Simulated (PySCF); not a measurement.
**C5H8OS: a tour of settings**

Aim: see how C5H8OS (`C[C@@H]1CC=C[S@@]1=O`) answers to the choice of functional, basis, grid and SCF options.

Computed with PySCF 2.14.0, with density-fitted response routines of our own, on a single molecule in the gas phase. Atoms count from 0, in the outputs and in this text.

### Step 1. The molecule as given

15 atoms, charge 0, multiplicity 1; geometry from: GFN2-xTB.

Bonds of the start (Å): C0–C1 1.51, C1–C2 1.53, C2–C3 1.49, C3–C4 1.32, C4–S5 1.82, S5–O6 1.47, S5–C1 1.88, C0–H7 1.09, C0–H8 1.09, C0–H9 1.09, C1–H10 1.09, C2–H11 1.09, C2–H12 1.09, C3–H13 1.08, C4–H14 1.07.

### Step 2. Nuclear shieldings: PBE0/pcSseg-1

Job settings and geometry (Å):

```
{"job": {"kind": "nmr", "xc": "PBE0", "basis": "pcSseg-1"}, "charge": 0, "multiplicity": 1}
C      1.893279    -0.212248    -0.401202
C      0.616901    -0.225787     0.411154
C     -0.552020    -0.937218    -0.262966
C     -1.803892    -0.234554     0.150108
C     -1.656531     0.965264     0.676076
S      0.066036     1.542118     0.720281
O      0.261598     2.282622    -0.530163
H      1.754836     0.433179    -1.267938
H      2.721377     0.179403     0.185316
H      2.149383    -1.213249    -0.743694
H      0.776714    -0.626807     1.414180
H     -0.582187    -1.995811     0.003290
H     -0.456318    -0.872080    -1.351631
H     -2.759024    -0.711681    -0.016087
H     -2.434566     1.634838     0.991364
```

Method: GIAO PBE0/pcSseg-1 NMR shielding, non-relativistic, gas phase.

The run is started by

```
OMP_NUM_THREADS=1 python probes_run.py task.json out
```

The driver reads the jobs from task.json and runs them one after another.

What it wrote:

```text
coarse grid: 13104 points
cycle   1  E = -667.9732006539  dE =  1.273e+00  |g| = 8.940e-01  |ddm| = 3.691e+00
cycle   2  E = -667.2001296926  dE =  7.731e-01  |g| = 2.106e+00  |ddm| = 3.892e+00
cycle   3  E = -668.1183221558  dE = -9.182e-01  |g| = 2.397e-01  |ddm| = 3.354e+00
cycle   4  E = -668.1301993554  dE = -1.188e-02  |g| = 1.132e-01  |ddm| = 3.769e-01
cycle   5  E = -668.1333243223  dE = -3.125e-03  |g| = 2.139e-02  |ddm| = 1.369e-01
cycle   6  E = -668.1334262441  dE = -1.019e-04  |g| = 6.961e-03  |ddm| = 2.821e-02
cycle   7  E = -668.1334369107  dE = -1.067e-05  |g| = 2.517e-03  |ddm| = 8.785e-03
cycle   8  E = -668.1334383580  dE = -1.447e-06  |g| = 8.024e-04  |ddm| = 2.808e-03
final grid: 121976 points
cycle   9  E = -668.1885199282  dE = -2.299e-05  |g| = 1.113e-02  |ddm| = 3.189e-02
cycle  10  E = -668.1884651281  dE =  5.480e-05  |g| = 1.919e-02  |ddm| = 3.179e-02
cycle  11  E = -668.1885474050  dE = -8.228e-05  |g| = 2.914e-03  |ddm| = 2.292e-02
cycle  12  E = -668.1885490710  dE = -1.666e-06  |g| = 2.848e-04  |ddm| = 2.635e-03
cycle  13  E = -668.1885490869  dE = -1.585e-08  |g| = 1.719e-04  |ddm| = 5.018e-04
cycle  14  E = -668.1885490936  dE = -6.761e-09  |g| = 4.466e-05  |ddm| = 1.753e-04
cycle  15  E = -668.1885490941  dE = -4.547e-10  |g| = 1.416e-05  |ddm| = 5.482e-05
converged SCF energy = -668.1885490941

GIAO shielding tensors (ppm)
atom      isotropic    diamagn.    paramagn.     s11        s22        s33       span
  0 C      174.589     246.021     -71.432    163.809    168.677    191.280     27.471
  1 C      126.791     253.352    -126.562     98.026    126.306    156.040     58.014
  2 C      141.920     248.085    -106.165    108.864    144.679    172.217     63.353
  3 C       37.462     255.180    -217.718    -68.359     42.293    138.452    206.811
  4 C       38.942     261.946    -223.004    -60.029     55.855    121.001    181.030
  5 S      129.507    1052.022    -922.515    -12.905    123.543    277.884    290.789
  6 O      267.383     397.532    -130.149      7.866    284.970    509.313    501.447
  7 H       29.825      29.560       0.265     25.636     29.274     34.566      8.930
  8 H       30.513      28.756       1.756     25.419     27.381     38.738     13.319
  9 H       30.449      29.107       1.341     25.490     28.770     37.086     11.596
 10 H       29.265      32.366      -3.101     25.973     27.461     34.362      8.389
 11 H       28.936      30.551      -1.616     24.243     27.654     34.910     10.667
 12 H       28.800      30.785      -1.984     25.018     28.044     33.339      8.321
 13 H       24.889      30.075      -5.186     23.283     25.429     25.955      2.672
 14 H       24.810      30.830      -6.020     23.972     24.193     26.265      2.293
```

It took 16 s on 1 thread of Arm Neoverse V2, shared host; peak memory 0.75 GiB.

Shifts follow as δ = σ(reference) − σ, with reference shieldings (ppm) from runs at the same level and on the same kind of geometry: 1H TMS 31.72, 13C TMS 186.9, 17O H2O 336.1, 33S CS2 504. The references are single molecules in the gas phase, so shifts against H2O, NH3, PH3, H3PO4 or CFCl3 are not on the usual liquid scales and can be off by tens of ppm. Atoms listed in one row are averaged.

| atoms | environment | σ (ppm) | δ (ppm) | δ scaled to CDCl3 |
| --- | --- | --- | --- | --- |
| C3 | alkene CH | 37.5 | 149.5 | 144.0 |
| C4 | alkene CH | 38.9 | 148.0 | 138.1 |
| C1 | sp3 CH bonded to S | 126.8 | 60.1 | 52.4 |
| C2 | allylic sp3 CH2 | 141.9 | 45.0 | 42.0 |
| C0 | methyl carbon | 174.6 | 12.3 | 10.1 |
| H14 | hydrogen on an alkene CH | 24.81 | 6.91 | 6.62 |
| H13 | hydrogen on an alkene CH | 24.89 | 6.83 | 6.54 |
| H12 | hydrogen on an allylic sp3 CH2 | 28.80 | 2.92 | 2.86 |
| H11 | hydrogen on an allylic sp3 CH2 | 28.94 | 2.78 | 2.73 |
| H10 | hydrogen on an sp3 CH bonded to S | 29.27 | 2.45 | 2.42 |
| H7, H8, H9 | hydrogen on a methyl carbon | 30.26 | 1.45 | 1.48 |
| S5 | sulfoxide sulfur | 130 | 374 | – |
| O6 | S=O oxygen | 267.4 | 68.7 | – |

The scaled column applies a straight-line fit of computed shieldings to shifts measured in CDCl3, with any fitted terms for Cl, Br or S neighbours (root-mean-square error 0.16 ppm for H, 1.9 ppm for C).

Charges from the same density, by scheme (e):

| atoms | Mulliken | IAO | Hirshfeld | ESP fit |
| --- | --- | --- | --- | --- |
| C0 | -0.21 | -0.43 | -0.12 | -0.42 |
| C1 | -0.50 | -0.24 | -0.03 | 0.12 |
| C2 | -0.10 | -0.27 | -0.07 | 0.08 |
| C3 | -0.10 | -0.12 | -0.03 | -0.21 |
| C4 | -0.25 | -0.34 | -0.08 | -0.24 |
| S5 | 0.69 | 1.06 | 0.31 | 0.18 |
| O6 | -0.62 | -0.90 | -0.37 | -0.40 |

Mayer bond orders: C0–C1 1.02, C1–C2 0.95, C2–C3 1.05, C3–C4 1.84, C4–S5 0.90, S5–O6 1.54, S5–C1 0.83.

Ring of atoms C1, C2, C3, C4, S5: NICS(0) -1.9, NICS(1) -3.3, NICS(1)zz -3.2 ppm (means of both faces; NICS(1) differs between them: -5.0 and -1.6).

### Step 3. Excited states and response: PBE0/def2-SVPD

Settings changed since step 2:

```diff
@@ -1,2 +1,2 @@
-{"job": {"kind": "nmr", "xc": "PBE0", "basis": "pcSseg-1"}, "charge": 0, "multiplicity": 1}
+{"job": {"kind": "uv", "xc": "PBE0", "basis": "def2-SVPD", "nstates": 6, "ntriplets": 2}, "charge": 0, "multiplicity": 1}
 C      1.893279    -0.212248    -0.401202
```

With the program's defaults for keys left out, this is: TDDFT PBE0/def2-SVPD, vertical, gas phase, core orbitals frozen in the response.

What it wrote:

```text
coarse grid: 13104 points
cycle   1  E = -667.7088327507  dE =  1.204e+00  |g| = 8.443e-01  |ddm| = 6.292e+00
cycle   2  E = -666.9478596670  dE =  7.610e-01  |g| = 2.058e+00  |ddm| = 4.451e+00
cycle   3  E = -667.8501038061  dE = -9.022e-01  |g| = 2.110e-01  |ddm| = 3.620e+00
cycle   4  E = -667.8592080475  dE = -9.104e-03  |g| = 1.060e-01  |ddm| = 6.652e-01
cycle   5  E = -667.8620740481  dE = -2.866e-03  |g| = 2.010e-02  |ddm| = 2.948e-01
cycle   6  E = -667.8621732320  dE = -9.918e-05  |g| = 6.081e-03  |ddm| = 6.380e-02
cycle   7  E = -667.8621815230  dE = -8.291e-06  |g| = 2.328e-03  |ddm| = 1.664e-02
final grid: 121976 points
cycle   8  E = -667.9433016772  dE = -2.456e-05  |g| = 1.141e-02  |ddm| = 1.441e-01
cycle   9  E = -667.9432409858  dE =  6.069e-05  |g| = 1.991e-02  |ddm| = 5.369e-02
cycle  10  E = -667.9433315774  dE = -9.059e-05  |g| = 3.156e-03  |ddm| = 3.688e-02
cycle  11  E = -667.9433336725  dE = -2.095e-06  |g| = 2.656e-04  |ddm| = 4.643e-03
cycle  12  E = -667.9433336871  dE = -1.459e-08  |g| = 1.213e-04  |ddm| = 1.025e-03
cycle  13  E = -667.9433336902  dE = -3.084e-09  |g| = 4.660e-05  |ddm| = 2.784e-04
cycle  14  E = -667.9433336907  dE = -5.605e-10  |g| = 1.424e-05  |ddm| = 1.513e-04
converged SCF energy = -667.9433336907

Static polarisability (au): isotropic 79.585, principal 64.618 85.267 88.870

Singlet excitations
state   eV       nm        f      main configurations
  1   4.4551    278.3   0.00135   H->L 0.99
  2   5.5593    223.0   0.00423   H-1->L 0.90, H-2->L 0.09
  3   5.7374    216.1   0.02956   H->L+2 0.69, H->L+1 0.23
  4   6.1248    202.4   0.03348   H->L+1 0.72, H->L+2 0.23
  5   6.6483    186.5   0.00975   H->L+3 0.47, H->L+4 0.26, H->L+5 0.09
  6   6.6633    186.1   0.12568   H-2->L 0.74

Triplet excitations (Tamm-Dancoff, eV): 4.1586 4.2781
```

It took 25 s on 1 thread of Arm Neoverse V2, shared host; peak memory 0.88 GiB.

Frontier orbitals and where they lie:

| orbital | eV | atoms |
| --- | --- | --- |
| HOMO−3 | -10.02 | C0 21 %, C1 19 %, C2 13 % |
| HOMO−2 | -8.19 | C4 33 %, C3 25 %, O6 10 % |
| HOMO−1 | -7.71 | O6 54 %, C4 12 %, S5 10 % |
| HOMO | -6.65 | O6 51 %, S5 31 %, C1 7 % |
| LUMO | -0.75 | C3 32 %, C4 27 %, S5 15 % |
| LUMO+1 | 0.48 | S5 26 %, H10 9 %, C3 9 % |
| LUMO+2 | 0.58 | S5 48 %, C1 10 %, O6 9 % |

With each of the 6 states as a Gaussian band of 0.4 eV half-width at 1/e, the curve within the window shown has maxima at 187 nm (ε 5,700) L/(mol cm). Beyond the last state computed it falls off for lack of states. The curve at chosen wavelengths:

(nm, ε (L/mol/cm)): (178, 3129), (184, 5432), (189, 5561), (195, 4138), (201, 2918), (207, 2389), (212, 2135), (218, 1753), (224, 1249), (229, 827), (235, 433), (241, 196), (247, 83), (252, 46), (258, 36), (264, 41), (270, 50), (275, 54), (281, 54), (287, 49), (292, 42), (298, 32), (304, 22), (310, 15), (315, 10), (321, 6)

Ground-state properties from the same run:

| property | computed |
| --- | --- |
| dipole moment (D) | 4.17 |
| polarisability (Å³) | 11.79 |
| HOMO–LUMO gap (eV) | 5.90 |
| −ε(HOMO) (eV) | 6.65 |

### Step 4. J couplings: mPW1PW91/pcSseg-1

Settings changed since step 3:

```diff
@@ -1,2 +1,2 @@
-{"job": {"kind": "uv", "xc": "PBE0", "basis": "def2-SVPD", "nstates": 6, "ntriplets": 2}, "charge": 0, "multiplicity": 1}
+{"job": {"kind": "j", "xc": "mPW1PW91", "basis": "pcSseg-1", "scf": {"aux": "def2-universal-jkfit"}}, "charge": 0, "multiplicity": 1}
 C      1.893279    -0.212248    -0.401202
```

With the program's defaults for keys left out, this is: mPW1PW91/pcSseg-1 indirect spin-spin coupling, non-relativistic, gas phase.

What it wrote:

```text
final grid: 121976 points
cycle   1  E = -668.4327426573  dE =  1.276e+00  |g| = 9.108e-01  |ddm| = 3.686e+00
cycle   2  E = -667.6092953351  dE =  8.234e-01  |g| = 2.160e+00  |ddm| = 3.980e+00
cycle   3  E = -668.5828652578  dE = -9.736e-01  |g| = 2.400e-01  |ddm| = 3.446e+00
cycle   4  E = -668.5946239338  dE = -1.176e-02  |g| = 1.183e-01  |ddm| = 3.838e-01
cycle   5  E = -668.5980523934  dE = -3.428e-03  |g| = 2.195e-02  |ddm| = 1.417e-01
cycle   6  E = -668.5981589685  dE = -1.066e-04  |g| = 7.158e-03  |ddm| = 2.905e-02
cycle   7  E = -668.5981702733  dE = -1.130e-05  |g| = 2.614e-03  |ddm| = 9.141e-03
cycle   8  E = -668.5981718442  dE = -1.571e-06  |g| = 8.335e-04  |ddm| = 2.940e-03
cycle   9  E = -668.5981720107  dE = -1.665e-07  |g| = 2.081e-04  |ddm| = 9.623e-04
cycle  10  E = -668.5981720211  dE = -1.042e-08  |g| = 6.406e-05  |ddm| = 2.739e-04
cycle  11  E = -668.5981720221  dE = -9.697e-10  |g| = 1.719e-05  |ddm| = 8.268e-05
converged SCF energy = -668.5981720221

Indirect spin-spin couplings (Hz)
  i      j    bonds     total        FC       PSO       DSO        SD
  0 C    1 C    1     51.850    52.456    -0.855     0.250         -
  0 C    2 C    2      0.311     0.460    -0.178     0.028         -
  0 C    3 C    3      3.611     3.625     0.042    -0.056         -
  0 C    4 C    3      0.704     0.766     0.009    -0.070         -
  0 C    5 S    2      1.124     1.214    -0.099     0.008         -
  0 C    6 O    3     -0.920    -0.960     0.053    -0.014         -
  0 C    7 H    1    142.142   140.282     1.046     0.814         -
  0 C    8 H    1    138.546   136.494     1.307     0.746         -
  0 C    9 H    1    142.000   139.940     1.328     0.732         -
  0 C   10 H    2     -4.052    -4.018     0.068    -0.102         -
  0 C   11 H    3      0.274     0.289     0.113    -0.129         -
  0 C   12 H    3      3.400     3.328    -0.134     0.206         -
  1 C    2 C    1     48.632    49.123    -0.778     0.287         -
  1 C    3 C    2     -0.253    -0.038    -0.276     0.062         -
  1 C    4 C    2      4.661     4.806    -0.202     0.057         -
  1 C    5 S    1     -9.496    -9.211    -0.347     0.062         -
  1 C    6 O    2     -5.407    -4.905    -0.519     0.017         -
  1 C    7 H    2     -6.298    -6.451     0.071     0.083         -
  1 C    8 H    2     -4.096    -4.050    -0.048     0.002         -
  1 C    9 H    2     -2.483    -2.576     0.110    -0.016         -
  1 C   10 H    1    155.553   153.652     0.664     1.236         -
  1 C   11 H    2     -2.599    -2.651     0.032     0.020         -
  1 C   12 H    2     -4.657    -4.682    -0.049     0.075         -
  1 C   13 H    3      6.147     6.195     0.328    -0.376         -
  1 C   14 H    3      3.967     4.116     0.271    -0.420         -
  2 C    3 C    1     55.422    56.712    -1.540     0.251         -
  2 C    4 C    2      0.084     0.325    -0.256     0.015         -
  2 C    5 S    2     -0.848    -0.281    -0.576     0.009         -
  2 C    6 O    3      0.335     0.149     0.173     0.014         -
  2 C    7 H    3      1.424     1.420    -0.069     0.072         -
  2 C    8 H    3      9.372     9.425     0.318    -0.371         -
  2 C    9 H    3      2.374     2.328    -0.088     0.134         -
  2 C   10 H    2     -2.547    -2.493    -0.071     0.016         -
  2 C   11 H    1    149.689   147.703     1.024     0.962         -
  2 C   12 H    1    148.433   146.464     0.944     1.025         -
  2 C   13 H    2      3.739     3.917     0.048    -0.225         -
  2 C   14 H    3      8.200     8.305     0.375    -0.479         -
  3 C    4 C    1     98.109   107.168    -9.296     0.237         -
  3 C    5 S    2     -0.368    -0.176    -0.195     0.003         -
  3 C    6 O    3     -0.613    -0.805     0.165     0.028         -
  3 C    7 H    4     -0.348    -0.254     0.043    -0.136         -
  3 C    8 H    4      0.683     0.772     0.247    -0.336         -
  3 C    9 H    4     -0.281    -0.230     0.181    -0.233         -
  3 C   10 H    3      0.490     0.562    -0.030    -0.041         -
  3 C   11 H    2     -7.261    -7.145    -0.043    -0.072         -
  3 C   12 H    2    -10.245   -10.272     0.016     0.010         -
  3 C   13 H    1    161.368   160.445     0.037     0.886         -
  3 C   14 H    2     -2.182    -0.638    -1.073    -0.471         -
  4 C    5 S    1    -15.967   -15.049    -0.975     0.058         -
  4 C    6 O    2     -4.558    -5.239     0.663     0.018         -
  4 C    7 H    4     -0.299    -0.132     0.036    -0.202         -
  4 C    8 H    4     -0.407    -0.231     0.170    -0.346         -
  4 C   10 H    3     -0.377    -0.280    -0.061    -0.035         -
  4 C   11 H    3      8.948     9.069     0.275    -0.396         -
  4 C   12 H    3      9.747     9.962    -0.004    -0.210         -
  4 C   13 H    2     -3.620    -2.039    -1.160    -0.421         -
  4 C   14 H    1    180.779   179.919    -0.122     0.982         -
  5 S    7 H    3      1.353     1.310     0.010     0.032         -
  5 S    8 H    3     -0.007    -0.023    -0.007     0.023         -
  5 S    9 H    3      3.772     3.782     0.091    -0.101         -
  5 S   10 H    2      4.340     4.524    -0.224     0.039         -
  5 S   11 H    3      1.809     1.899     0.011    -0.101         -
  5 S   12 H    3      0.475     0.637    -0.130    -0.031         -
  5 S   13 H    3      1.354     1.373     0.103    -0.122         -
  5 S   14 H    2      6.700     6.927    -0.192    -0.036         -
  6 O    7 H    4     -0.232    -0.026     0.083    -0.289         -
  6 O    8 H    4     -0.186     0.026    -0.235     0.024         -
  6 O    9 H    4     -0.651    -0.630    -0.173     0.151         -
  6 O   10 H    3      0.505    -0.012     0.173     0.344         -
  6 O   12 H    4     -0.671    -0.629     0.010    -0.052         -
  6 O   13 H    4     -0.209    -0.198    -0.198     0.187         -
  6 O   14 H    3      0.134     0.243    -0.247     0.137         -
  7 H    8 H    2    -14.543   -14.618     2.215    -2.140         -
  7 H    9 H    2    -14.717   -14.730     2.313    -2.300         -
  7 H   10 H    3     10.864    11.140     2.235    -2.512         -
  7 H   11 H    4     -0.367    -0.212     1.038    -1.193         -
  7 H   13 H    5     -0.158     0.037     0.858    -1.052         -
  7 H   14 H    5     -0.179     0.237     0.900    -1.316         -
  8 H    9 H    2    -14.142   -14.113     2.452    -2.482         -
  8 H   10 H    3      3.770     3.615    -0.027     0.181         -
  8 H   11 H    4     -0.591    -0.412     1.168    -1.347         -
  8 H   13 H    5      0.423     0.673     1.173    -1.424         -
  8 H   14 H    5     -0.341     0.086     1.011    -1.439         -
  9 H   10 H    3      1.568     1.594     0.666    -0.692         -
  9 H   11 H    4     -0.284    -0.381    -0.425     0.521         -
  9 H   14 H    5      0.984     1.321     1.110    -1.447         -
 10 H   11 H    3      5.094     4.889    -0.295     0.500         -
 10 H   12 H    3      6.757     7.027     2.121    -2.392         -
 10 H   13 H    4     -0.743    -0.561     1.132    -1.314         -
 10 H   14 H    4     -0.646    -0.282     1.047    -1.412         -
 11 H   12 H    2    -18.031   -18.147     2.025    -1.909         -
 11 H   13 H    3      3.378     3.352     0.354    -0.327         -
 11 H   14 H    4     -2.417    -2.108     1.516    -1.824         -
 12 H   13 H    3      2.802     2.866     0.832    -0.896         -
 12 H   14 H    4     -4.387    -4.064     1.331    -1.654         -
 13 H   14 H    3      5.841     6.154     0.517    -0.830         -
```

Wall time 20 s (1 thread of Arm Neoverse V2, shared host); peak memory 0.8 GiB.

This basis has no tight s functions, so the Fermi-contact terms are rough.

Couplings of 1 Hz or more, nine at most for each number of bonds, with means over like pairs (isotopes 13C, 1H, 17O, 33S):

| pair | bonds | J (Hz) | Fermi contact (Hz) | dihedral (°) |
| --- | --- | --- | --- | --- |
| C4–H14 | 1 | 180.8 | 179.9 | – |
| C3–H13 | 1 | 161.4 | 160.4 | – |
| C1–H10 | 1 | 155.6 | 153.7 | – |
| C2–H11 | 1 | 149.7 | 147.7 | – |
| C2–H12 | 1 | 148.4 | 146.5 | – |
| C0–H7 | 1 | 140.9 | 138.9 | – |
| C3–C4 | 1 | 98.1 | 107.2 | – |
| C2–C3 | 1 | 55.4 | 56.7 | – |
| C0–C1 | 1 | 51.9 | 52.5 | – |
| H11–H12 | 2 | -18.0 | -18.1 | – |
| H7–H8 | 2 | -14.5 | -14.5 | – |
| C3–H12 | 2 | -10.2 | -10.3 | – |
| C3–H11 | 2 | -7.3 | -7.1 | – |
| S5–H14 | 2 | 6.7 | 6.9 | – |
| C1–O6 | 2 | -5.4 | -4.9 | – |
| C1–C4 | 2 | 4.7 | 4.8 | – |
| C1–H12 | 2 | -4.7 | -4.7 | – |
| C4–O6 | 2 | -4.6 | -5.2 | – |
| C4–H12 | 3 | 9.7 | 10.0 | -103 |
| C4–H11 | 3 | 8.9 | 9.1 | 139 |
| C2–H14 | 3 | 8.2 | 8.3 | 177 |
| H10–H12 | 3 | 6.8 | 7.0 | -156 |
| C1–H13 | 3 | 6.1 | 6.2 | -165 |
| H13–H14 | 3 | 5.8 | 6.2 | -1 |
| H7–H10 | 3 | 5.4 | 5.4 | – |
| H10–H11 | 3 | 5.1 | 4.9 | -36 |
| C2–H7 | 3 | 4.4 | 4.4 | – |
| H12–H14 | 4 | -4.4 | -4.1 | – |
| H11–H14 | 4 | -2.4 | -2.1 | – |

The spin-dipole term was not solved, so all couplings lack that part.

The response was solved for the nuclei of C, H alone, so couplings that need other nuclei can be missing.

Quadrupole couplings from the field gradients of the same density:

| atom | isotope | eQq/h (MHz) | η |
| --- | --- | --- | --- |
| S5 | 33S | 32.6 | 0.12 |
| O6 | 17O | -10.1 | 0.53 |

Shifts (PBE0/pcSseg-1, scaled to CDCl3) and these couplings together give the proton spectrum at 400 MHz below.

1H NMR δ 6.62 (m, 1H), 6.54 (m, 1H), 2.86 (m, 1H), 2.73 (m, 1H), 2.42 (m, 1H), 1.48 (d, J = 5.4 Hz, 3H).

(Part 1 of 2 ends here.)
